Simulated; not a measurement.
# AlF2H2N + H2: a complex and its separated parts

The complex below is one end of an elementary step. How strongly is it bound against its free parts?

Computed with an electronic-structure code, Gaussian basis. Level: PBE0-D4/def2-TZVP structures, single points in def2-TZVPP, no counterpoise correction.

Levels: SPW92, PBE-D4, BLYP-D4, r2SCAN-D4, B97M-V, PBE0-D4, B3LYP-D4, r2SCAN0-D4, BHLYP-D4, CAM-B3LYP-D4, wB97X-V, wB97M-V, B2PLYP, PBE-QIDH, RPA on PBE, Hartree-Fock, MP2, CCSD, CCSD(T).

Correlated methods freeze the cores. B3LYP uses VWN-RPA correlation. B2PLYP carries no dispersion term here.

95 further runs of the same task are left out: 1 that didn't finish, 94 set aside as unsound or not needed.

### Step 1. The system as given

The complex: 8 atoms, charge 0, spin multiplicity 1.

Atoms are counted from 1 here; the program's logs count them from 0.

Bond lengths: Al1–F3 1.644 Å, Al1–F4 1.644 Å, Al1–N6 1.752 Å, H2–H5 0.755 Å, N6–H7 1.006 Å, N6–H8 1.006 Å. Angles: F3–Al1–F4 118.6°, F3–Al1–N6 120.4°, F4–Al1–N6 120.4°, Al1–N6–H7 124.4°, Al1–N6–H8 124.4°, H7–N6–H8 110.8°.

Geometry (Å):

```xyz
8
charge 0, multiplicity 1
Al   -0.22391   -0.63394    0.26169
H    -1.57189    0.39589   -1.26279
F    -0.17584   -1.86344   -0.82859
F    -1.51959   -0.52419    1.26760
H    -0.99573    0.88007   -1.20009
N     1.17880    0.38517    0.50996
H     2.04744    0.28846    0.01165
H     1.26070    1.07198    1.24057
```

Its parts: AlF2H2N holds atoms 1, 3, 4, 6, 7, 8; H2 holds atoms 2, 5. Each part counts its atoms afresh in its own runs.

### Step 2. Relaxing AlF2H2N alone

relax-a/in.yaml

```yaml
crystal:
  periodic: [false, false, false]
  atoms:
    - {symbol: Al, position_ang: [-0.223907, -0.633937, 0.261691]}
    - {symbol: F, position_ang: [-0.175837, -1.863442, -0.828592]}
    - {symbol: F, position_ang: [-1.519588, -0.524187, 1.267597]}
    - {symbol: N, position_ang: [1.178803, 0.385167, 0.509961]}
    - {symbol: H, position_ang: [2.047443, 0.288456, 0.011645]}
    - {symbol: H, position_ang: [1.260703, 1.071982, 1.240571]}
basis:
  gaussian: {orbitals: def2-TZVP}
hamiltonian: {xc: pbe0, dispersion: d4}
relax: {f_tol: 0.005, max_steps: 200}
```

The run is started by

```bash
dft run in.yaml --threads 2 --pin off --events-out ev --progress --plain --max-ram 4352MiB
```

The runs that follow: Relaxing H2 alone; SPW92/def2-TZVPP; PBE-D4/def2-TZVPP; BLYP-D4/def2-TZVPP; r2SCAN-D4/def2-TZVPP; B97M-V/def2-TZVPP; PBE0-D4/def2-TZVPP; B3LYP-D4/def2-TZVPP; r2SCAN0-D4/def2-TZVPP; BHLYP-D4/def2-TZVPP; CAM-B3LYP-D4/def2-TZVPP; wB97X-V/def2-TZVPP; wB97M-V/def2-TZVPP; B2PLYP/def2-TZVPP; PBE-QIDH/def2-TZVPP; RPA on PBE/def2-TZVPP; CCSD(T)/def2-TZVPP; Vibrations of AlF2H2N; Vibrations of H2.

Q: Predict the outcome of this session. Wanted: complex less parts, CCSD(T)/def2-TZVPP; with zero-point energy; largest T1 diagnostic.

The runs gave:

| quantity | value |
| --- | --- |
| complex less parts, CCSD(T)/def2-TZVPP | -8.2 kJ/mol |
| with zero-point energy | +1.0 kJ/mol |
| largest T1 diagnostic | 0.012 |

At CCSD(T) the complex lies 8.2 kJ/mol below its parts. B3LYP-D4 is the best functional here (+0.1 kJ/mol from CCSD(T)); SPW92 is the worst (-17.7 kJ/mol). Mean unsigned error by rung: LDA 17.7, GGA 3.3, meta-GGA 2.5, hybrid 2.8, range-separated hybrid 2.7, double hybrid 2.4 kJ/mol. PBE-D4 gives a relative energy 4.2 kJ/mol too low, an error of 51 % of the reference. No counterpoise was applied, and triple zeta lacks some correlation, so the CCSD(T) reference has a basis error of its own, and close matches with it are partly luck.

Time and hardware: 159 of the runs behind this (inputs of 2 to 8 atoms) took 0.1 to 84 s of wall time each (median 1.9 s), on 2 threads of Arm Neoverse V1. For example: PBE-D4/def2-TZVPP (7 runs, 2 to 8 atoms), 0.1 to 1.9 s each; PBE0-D4/def2-TZVPP (7 runs, 2 to 8 atoms), 0.1 to 2.7 s each; r2SCAN-D4/def2-TZVPP (7 runs, 2 to 8 atoms), 0.35 to 4.2 s each; PBE0-D4/def2-TZVP relaxation (4 runs, 2 to 6 atoms), 0.15 to 14 s each; wB97X-V/def2-TZVPP (7 runs, 2 to 8 atoms), 0.2 to 8 s each; PBE0-D4/def2-TZVP vibrational analysis (7 runs, 2 to 8 atoms), 0.25 to 84 s each. Each time covers all that its run computed. The hosts were shared, so the times are rough. The program was a development build.
